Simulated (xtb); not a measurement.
# GFN2-xTB run of CH3ClF2NSi (SMILES C[N][Si](F)(F)Cl)

Aim: a structure relaxation of CH3ClF2NSi. 

The results are computed with xtb 6.7.1.

**1. The system as given**

CH3ClF2NSi: 9 atoms, total charge 0, spin state doublet. SMILES: `C[N][Si](F)(F)Cl`. All atoms were displaced at random from a relaxed shape. The run starts from this shape.

Bond lengths: C1–N2 1.322 Å, N2–Si3 1.747 Å, Si3–F4 1.575 Å, Si3–F5 1.561 Å, Si3–Cl6 1.952 Å, C1–H7 1.100 Å, C1–H8 1.078 Å, C1–H9 1.214 Å. Some angles: C1–N2–Si3 142.5°, N2–Si3–F4 114.1°, N2–Si3–F5 110.7°, N2–Si3–Cl6 111.0°, F4–Si3–F5 102.5°, F4–Si3–Cl6 108.2°, F5–Si3–Cl6 110.0°, N2–C1–H7 110.7°, N2–C1–H8 113.6°, N2–C1–H9 105.8°.

**2. A structure relaxation at GFN2-xTB**

The input, detailed.inp:

```
$opt
   hessian=lindh
$end
```

The input, mol.xyz:

```xyz
9

C     -0.27532    -1.49716     0.18099
N     -0.40714    -0.29782    -0.35891
Si     0.14410     1.35403    -0.21701
F     -0.00280     1.95960     1.22955
F      1.68244     1.44696    -0.46737
Cl    -0.80667     2.51689    -1.46312
H     -0.35469    -1.44182     1.27666
H     -0.86924    -2.25570    -0.30365
H      0.90512    -1.76680     0.10053
```

Command:

```bash
xtb mol.xyz -o tight -I detailed.inp --chrg 0 -u 1 > out.txt
```

Output:

```text
* xtb version 6.7.1
[...]
          :  # basis functions                  39          :
[...]
          :  # electrons                        37          :
[...]
          :  Hamiltonian                  GFN2-xTB          :
[...]
          :  net charge                          0          :
          :  unpaired electrons                  1          :
[...]
   *** convergence criteria satisfied after 16 iterations ***
[...]
   *** GEOMETRY OPTIMIZATION CONVERGED AFTER 45 ITERATIONS ***
[...]
   *** convergence criteria satisfied after 3 iterations ***
[...]
         ::                     SUMMARY                     ::
         :::::::::::::::::::::::::::::::::::::::::::::::::::::
         :: total energy             -22.439365676227 Eh    ::
         :: gradient norm              0.000170716038 Eh/a0 ::
         :: HOMO-LUMO gap              7.195111704173 eV    ::
         ::.................................................::
         :: SCC energy               -22.563009785945 Eh    ::
         :: -> isotropic ES            0.051495743918 Eh    ::
         :: -> anisotropic ES         -0.000660095624 Eh    ::
         :: -> anisotropic XC          0.001049349390 Eh    ::
         :: -> dispersion             -0.006032813699 Eh    ::
         :: repulsion energy           0.123644109718 Eh    ::
         :: add. restraining           0.000000000000 Eh    ::
         :: total charge               0.000000000000 e     ::
         :::::::::::::::::::::::::::::::::::::::::::::::::::::
[...]
        19        1.2863           -0.4088716             -11.1260 (HOMO)
        20                         -0.1444561              -3.9309 (LUMO)
[...]
     #   Z          covCN         q      C6AA      α(0)
     1   6 C        3.694    -0.030    21.285     6.601
     2   7 N        1.731    -0.233    26.863     7.669
     3  14 Si       3.050     0.641   158.013    27.284
     4   9 F        0.705    -0.243    11.699     4.039
     5   9 F        0.705    -0.241    11.677     4.035
     6  17 Cl       0.805    -0.167   104.284    15.622
     7   1 H        0.924     0.072     2.060     2.245
     8   1 H        0.923     0.102     1.766     2.078
     9   1 H        0.924     0.098     1.801     2.099
[...]
molecular dipole:
                 x           y           z       tot (Debye)
 q only:       -0.472      -1.541       0.115
   full:       -0.686      -1.403       0.143       3.987
molecular quadrupole (traceless):
[...]
          | TOTAL ENERGY              -22.439365676227 Eh   |
          | GRADIENT NORM               0.000170716038 Eh/α |
          | HOMO-LUMO GAP               7.195111704173 eV   |
           -------------------------------------------------
[...]
```

Standard error:

```text
normal termination of xtb
```

Wall time 0.9 s (1 thread of Intel Xeon at 2.50GHz (Skylake/Cascade Lake), shared host).

Step by step:

| step | energy from the first frame kept (eV) |
| --- | --- |
| 0 | 0.0000 |
| 2 | -0.3827 |
| 4 | -0.3942 |
| 6 | -0.3969 |
| 8 | -0.3976 |
| 10 | -0.3978 |
| 12 | -0.3984 |
| 14 | -0.4013 |
| 16 | -0.4040 |
| 18 | -0.4016 |
| 20 | -0.4104 |
| 22 | -0.4144 |
| 24 | -0.4236 |
| 26 | -0.4296 |
| 28 | -0.4351 |
| 30 | -0.4397 |
| 32 | -0.4417 |
| 34 | -0.4443 |
| 36 | -0.4456 |
| 38 | -0.4464 |
| 40 | -0.4466 |
| 42 | -0.4467 |
| 44 | -0.4467 |

After the run. Bond lengths: C1–N2 1.384 Å, N2–Si3 1.674 Å, Si3–F4 1.602 Å, Si3–F5 1.590 Å, Si3–Cl6 1.997 Å, C1–H7 1.097 Å, C1–H8 1.100 Å, C1–H9 1.096 Å. Some angles: C1–N2–Si3 139.8°, N2–Si3–F4 115.3°, N2–Si3–F5 106.4°, N2–Si3–Cl6 114.4°, F4–Si3–F5 102.2°, F4–Si3–Cl6 107.8°, F5–Si3–Cl6 110.0°, N2–C1–H7 113.7°, N2–C1–H8 110.1°, N2–C1–H9 108.5°.

**3. Outcome**

At GFN2-xTB:

```
                      quantity          value
       total energy at the end   -22.43937 Eh
                 dipole moment         3.99 D
   HOMO energy (partly filled)      -11.13 eV
                   LUMO energy       -3.93 eV
             dispersion energy  -15.84 kJ/mol
mean polarisability (D4 model)     71.7 bohr³
```

At the final geometry: Bond lengths: C1–N2 1.384 Å, N2–Si3 1.674 Å, Si3–F4 1.602 Å, Si3–F5 1.590 Å, Si3–Cl6 1.997 Å, C1–H7 1.097 Å, C1–H8 1.100 Å, C1–H9 1.096 Å. Some angles: C1–N2–Si3 139.8°, N2–Si3–F4 115.3°, N2–Si3–F5 106.4°, N2–Si3–Cl6 114.4°, F4–Si3–F5 102.2°, F4–Si3–Cl6 107.8°, F5–Si3–Cl6 110.0°, N2–C1–H7 113.7°, N2–C1–H8 110.1°, N2–C1–H9 108.5°. The optimisation took 45 steps and changed the energy by -0.447 eV.
